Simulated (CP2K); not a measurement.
# InSiH5 (SMILES [SiH3][InH2]) at PBE0/TZV2P-MOLOPT-PBE0-GTH (core potential)

What is the energy change on altering one bond length of InSiH5 at PBE0/TZV2P-MOLOPT-PBE0-GTH (core potential)? 

The calculation is run with CP2K 2026.2.

2 further runs of the same task are left out: 2 set aside as unsound or not needed.

## (1) Starting point

The species is InSiH5 (7 atoms), meant as a singlet with charge 0. As SMILES, `[SiH3][InH2]`. The shape is that of a PBE0-D4/def2-TZVP optimisation.

Bond lengths: Si1–In2 2.575 Å, Si1–H3 1.488 Å, Si1–H4 1.491 Å, Si1–H5 1.491 Å, In2–H6 1.729 Å, In2–H7 1.730 Å. Angles: Si1–In2–H6 122.1°, Si1–In2–H7 119.9°, In2–Si1–H3 113.2°, In2–Si1–H4 110.5°, In2–Si1–H5 110.1°, H6–In2–H7 118.0°, H3–Si1–H4 107.8°, H3–Si1–H5 107.7°, H4–Si1–H5 107.3°.

## (2) A single-point energy at PBE0/TZV2P-MOLOPT-PBE0-GTH (core potential)

Contents of job.inp:

```
&GLOBAL
 PROJECT job
 RUN_TYPE ENERGY
 PRINT_LEVEL MEDIUM
&END GLOBAL

&FORCE_EVAL
 METHOD QS
 &DFT
  BASIS_SET_FILE_NAME BASIS_MOLOPT_UZH
  BASIS_SET_FILE_NAME BASIS_ADMM_UZH
  POTENTIAL_FILE_NAME POTENTIAL_UZH
  &QS
   METHOD GPW
   EPS_DEFAULT 1.0E-10
  &END QS
  &MGRID
   CUTOFF 400
   REL_CUTOFF 50
   NGRIDS 4
  &END MGRID
  &POISSON
   PERIODIC NONE
   POISSON_SOLVER MULTIPOLE
  &END POISSON
  &SCF
   SCF_GUESS ATOMIC
   EPS_SCF 1.0E-06
   MAX_SCF 30
   &OT
    MINIMIZER DIIS
    PRECONDITIONER FULL_ALL
   &END OT
   &OUTER_SCF
    EPS_SCF 1.0E-06
    MAX_SCF 8
   &END OUTER_SCF
  &END SCF
  &XC
   &XC_FUNCTIONAL
    &PBE
     SCALE_X 0.75
     SCALE_C 1.0
    &END PBE
   &END XC_FUNCTIONAL
   &HF
    FRACTION 0.25
    &SCREENING
     EPS_SCHWARZ 1.0E-09
    &END SCREENING
    &MEMORY
     MAX_MEMORY 1050
    &END MEMORY
   &END HF
  &END XC
  &AUXILIARY_DENSITY_MATRIX_METHOD
   ADMM_TYPE ADMMS
   EXCH_CORRECTION_FUNC PBEX
  &END AUXILIARY_DENSITY_MATRIX_METHOD
  &PRINT
   &MOMENTS
    PERIODIC F
    REFERENCE COM
    MAX_MOMENT 1
   &END MOMENTS
   &MO_CUBES
    NLUMO 1
    NHOMO -1
    WRITE_CUBE F
   &END MO_CUBES
   &HIRSHFELD OFF
   &END HIRSHFELD
  &END PRINT
 &END DFT
 &SUBSYS
  &CELL
   ABC 11.7 11.1 11
   PERIODIC NONE
  &END CELL
  &COORD
   Si    -0.667100    -0.641500    -0.642100
   In     0.830800     0.837600     0.840500
   H     -2.119900    -0.371100    -0.463600
   H     -0.432000    -2.083300    -0.345900
   H     -0.338000    -0.425500    -2.080000
   H      0.179100     2.062100     1.872000
   H      2.547100     0.621800     0.819100
  &END COORD
  &TOPOLOGY
   &CENTER_COORDINATES
   &END CENTER_COORDINATES
  &END TOPOLOGY
  &KIND Si
   BASIS_SET ORB TZV2P-MOLOPT-PBE0-GTH-q4
   BASIS_SET AUX_FIT admm-tzp-q4
   POTENTIAL GTH-PBE0-q4
  &END KIND
  &KIND In
   BASIS_SET ORB TZV2P-MOLOPT-PBE0-GTH-q13
   BASIS_SET AUX_FIT admm-tzp-q13
   POTENTIAL GTH-PBE0-q13
  &END KIND
  &KIND H
   BASIS_SET ORB TZV2P-MOLOPT-PBE0-GTH-q1
   BASIS_SET AUX_FIT admm-tzp-q1
   POTENTIAL GTH-PBE0-q1
  &END KIND
 &END SUBSYS
&END FORCE_EVAL
```

Launch:

```sh
$ OMP_NUM_THREADS=1 cp2k.psmp job.inp > job.out
```

Standard output:

```text
CP2K| version string:                                       CP2K version 2026.2
[...]
 GLOBAL| Method name                                                        CP2K
[...]
 GLOBAL| Run type                                                         ENERGY
[...]
 DFT| Spin restricted Kohn-Sham (RKS) calculation                            RKS
 DFT| Multiplicity                                                             1
[...]
 DFT| Charge                                                                   0
[...]
 FUNCTIONAL| PBE:
 QS| Method:                                                                 GPW
[...]
 QS| Density cutoff [a.u.]:                                                200.0
[...]
 QS| Relative density cutoff [a.u.]:                                        25.0
[...]
                             - Atoms:                                          7
[...]
                             - Spherical basis functions:                    140
[...]
 Number of electrons:                                                         22
[...]
     1 OT DIIS     0.15E+00    4.8     0.20612020       -60.9032217527 -6.09E+01
[...]
    28 OT DIIS     0.15E+00    3.1     0.00000099       -63.6455282318 -6.03E-10
  *** SCF run converged in    28 steps ***
[...]
  Overlap energy of the core charge distribution:               0.00000010816144
  Self energy of the core charge distribution:               -106.76854393912053
  Core Hamiltonian energy:                                     32.10571583646676
  Hartree energy:                                              21.05818489610132
  Exchange-correlation energy:                                 -7.96182282025477
  Hartree-Fock Exchange energy:                                -2.07906231315739
  Total energy:                                               -63.64552823180315
[...]
                     Mulliken Population Analysis
 #  Atom  Element  Kind  Atomic population                           Net charge
       1     Si       1          3.860607                              0.139393
       2     In       2         12.830615                              0.169385
       3     H        3          1.059552                             -0.059552
       4     H        3          1.058189                             -0.058189
       5     H        3          1.058079                             -0.058079
       6     H        3          1.065889                             -0.065889
       7     H        3          1.067070                             -0.067070
 # Total charge                             22.000000                  0.000000
[...]
  Dipole moment [Debye]
    X=  0.8286460E-02 Y=  0.6337624E-01 Z=  0.6456861E-01  Total=      0.0908533
[...]
 WARNING : did not converge in ot_eigensolver
 number of iterations          299  exceeded maximum
 current gradient / target gradient   1.8758703882250922E-004  /    1.0000000000000001E-005
[...]
 HOMO - LUMO gap [eV] :    5.219814
 ENERGY| Total FORCE_EVAL ( QS ) energy [hartree]            -63.645528231803155
[...]
```

Run time: 95 s. Hardware: 1 thread of Arm Neoverse V2, shared host; peak memory 1.2 GiB.

## (3) The distorted shape

Contents of mol.inp:

```
&FORCE_EVAL
   METHOD QS
   &DFT
      BASIS_SET_FILE_NAME BASIS_MOLOPT_UZH
      BASIS_SET_FILE_NAME BASIS_ADMM_UZH
      POTENTIAL_FILE_NAME POTENTIAL_UZH
      &QS
         METHOD GPW
         EPS_DEFAULT 1.0E-10
      &END QS
      # plane-wave cutoff in Ry
      &MGRID
         CUTOFF 400
         REL_CUTOFF 50
         NGRIDS 4
      &END MGRID
      # no periodic images
      &POISSON
         PERIODIC NONE
         POISSON_SOLVER MULTIPOLE
      &END POISSON
      &SCF
         SCF_GUESS ATOMIC
         EPS_SCF 1.0E-06
         MAX_SCF 80
         ADDED_MOS 5
         &DIAGONALIZATION
            ALGORITHM STANDARD
         &END DIAGONALIZATION
         &MIXING
            METHOD DIRECT_P_MIXING
            ALPHA 0.4
         &END MIXING
      &END SCF
      &XC
         &XC_FUNCTIONAL
            &PBE
               SCALE_X 0.75
               SCALE_C 1.0
            &END PBE
         &END XC_FUNCTIONAL
         # exact exchange
         &HF
            FRACTION 0.25
            &SCREENING
               EPS_SCHWARZ 1.0E-09
            &END SCREENING
            &MEMORY
               MAX_MEMORY 1050
            &END MEMORY
         &END HF
      &END XC
      &AUXILIARY_DENSITY_MATRIX_METHOD
         ADMM_TYPE ADMMS
         EXCH_CORRECTION_FUNC PBEX
      &END AUXILIARY_DENSITY_MATRIX_METHOD
      &PRINT
         &MOMENTS
            PERIODIC F
            REFERENCE COM
            MAX_MOMENT 1
         &END MOMENTS
         &MO ON
            ENERGIES T
            OCCUPATION_NUMBERS T
            NDIGITS 6
            &EACH
               QS_SCF 0
            &END EACH
            ADD_LAST NUMERIC
         &END MO
         &HIRSHFELD OFF
         &END HIRSHFELD
      &END PRINT
   &END DFT
   # atoms, cell and kinds
   &SUBSYS
      # box in angstrom
      &CELL
         ABC 12.1 11.1 11
         PERIODIC NONE
      &END CELL
      &COORD
         Si    -0.231298    -0.722613    -0.695645
         In     1.266602     0.756487     0.786955
         H     -2.119900    -0.371100    -0.463600
         H      0.003802    -2.164413    -0.399445
         H      0.097802    -0.506613    -2.133545
         H      0.614902     1.980987     1.818455
         H      2.982902     0.540687     0.765555
      &END COORD
      &TOPOLOGY
         &CENTER_COORDINATES
         &END CENTER_COORDINATES
      &END TOPOLOGY
      &KIND Si
         BASIS_SET ORB TZV2P-MOLOPT-PBE0-GTH-q4
         BASIS_SET AUX_FIT admm-tzp-q4
         POTENTIAL GTH-PBE0-q4
      &END KIND
      &KIND In
         BASIS_SET ORB TZV2P-MOLOPT-PBE0-GTH-q13
         BASIS_SET AUX_FIT admm-tzp-q13
         POTENTIAL GTH-PBE0-q13
      &END KIND
      &KIND H
         BASIS_SET ORB TZV2P-MOLOPT-PBE0-GTH-q1
         BASIS_SET AUX_FIT admm-tzp-q1
         POTENTIAL GTH-PBE0-q1
      &END KIND
   &END SUBSYS
&END FORCE_EVAL

&GLOBAL
   PROJECT_NAME mol
   RUN_TYPE ENERGY
   PRINT_LEVEL MEDIUM
&END GLOBAL
```

Launch:

```sh
$ OMP_NUM_THREADS=1 cp2k.psmp mol.inp > mol.out
```

Standard output, cut to the lines that bear on the results:

```text
CP2K| version string:                                       CP2K version 2026.2
[...]
 GLOBAL| Method name                                                        CP2K
[...]
 GLOBAL| Run type                                                         ENERGY
[...]
 DFT| Spin restricted Kohn-Sham (RKS) calculation                            RKS
 DFT| Multiplicity                                                             1
[...]
 DFT| Charge                                                                   0
[...]
 FUNCTIONAL| PBE:
 QS| Method:                                                                 GPW
[...]
 QS| Density cutoff [a.u.]:                                                200.0
[...]
 QS| Relative density cutoff [a.u.]:                                        25.0
[...]
                             - Atoms:                                          7
[...]
                             - Spherical basis functions:                    140
[...]
 Number of electrons:                                                         22
[...]
     1 P_Mix/Diag. 0.40E+00    4.7     2.20403387       -60.5670763660 -6.06E+01
[...]
    14 DIIS/Diag.  0.12E-05    3.3     0.00000086       -63.6091118792 -1.50E-10
  *** SCF run converged in    14 steps ***
[...]
  Overlap energy of the core charge distribution:               0.00000009564836
  Self energy of the core charge distribution:               -106.76854393912053
  Core Hamiltonian energy:                                     31.93079153887544
  Hartree energy:                                              21.19165018237924
  Exchange-correlation energy:                                 -7.90507927369740
  Hartree-Fock Exchange energy:                                -2.05793048331509
  Total energy:                                               -63.60911187922999
[...]
                     Mulliken Population Analysis
 #  Atom  Element  Kind  Atomic population                           Net charge
       1     Si       1          3.907769                              0.092231
       2     In       2         12.822563                              0.177437
       3     H        3          1.043683                             -0.043683
[...]
  Dipole moment [Debye]
    X=  0.7717174E+00 Y=  0.4793588E-01 Z=  0.9068400E-01  Total=      0.7785045
 ENERGY| Total FORCE_EVAL ( QS ) energy [hartree]            -63.609111879229985
[...]
```

Run time: 50 s. Hardware: 1 thread of Arm Neoverse V2, shared host; peak memory 1.3 GiB.

## (4) Outcome

At PBE0/TZV2P-MOLOPT-PBE0-GTH (core potential):

| quantity | value |
| --- | --- |
| first shape: total energy | -63.64553 Eh |
| first shape: dipole moment | 0.09 D |
| first shape: HOMO energy | -7.37 eV |
| first shape: LUMO energy | -2.15 eV |
| first shape: HOMO–LUMO gap | 5.22 eV |
| distorted shape: total energy | -63.60911 Eh |
| distorted shape: dipole moment | 0.78 D |
| distorted shape: HOMO energy | -7.43 eV |
| distorted shape: LUMO energy | -2.24 eV |
| distorted shape: HOMO–LUMO gap | 5.19 eV |
| energy change with the Si1–H3 bond stretched from 1.488 to 1.935 Å | 0.991 eV |

**Reading.** With the Si1–H3 bond stretched from 1.488 to 1.935 Å the energy rises by 0.99 eV (95.6 kJ/mol).
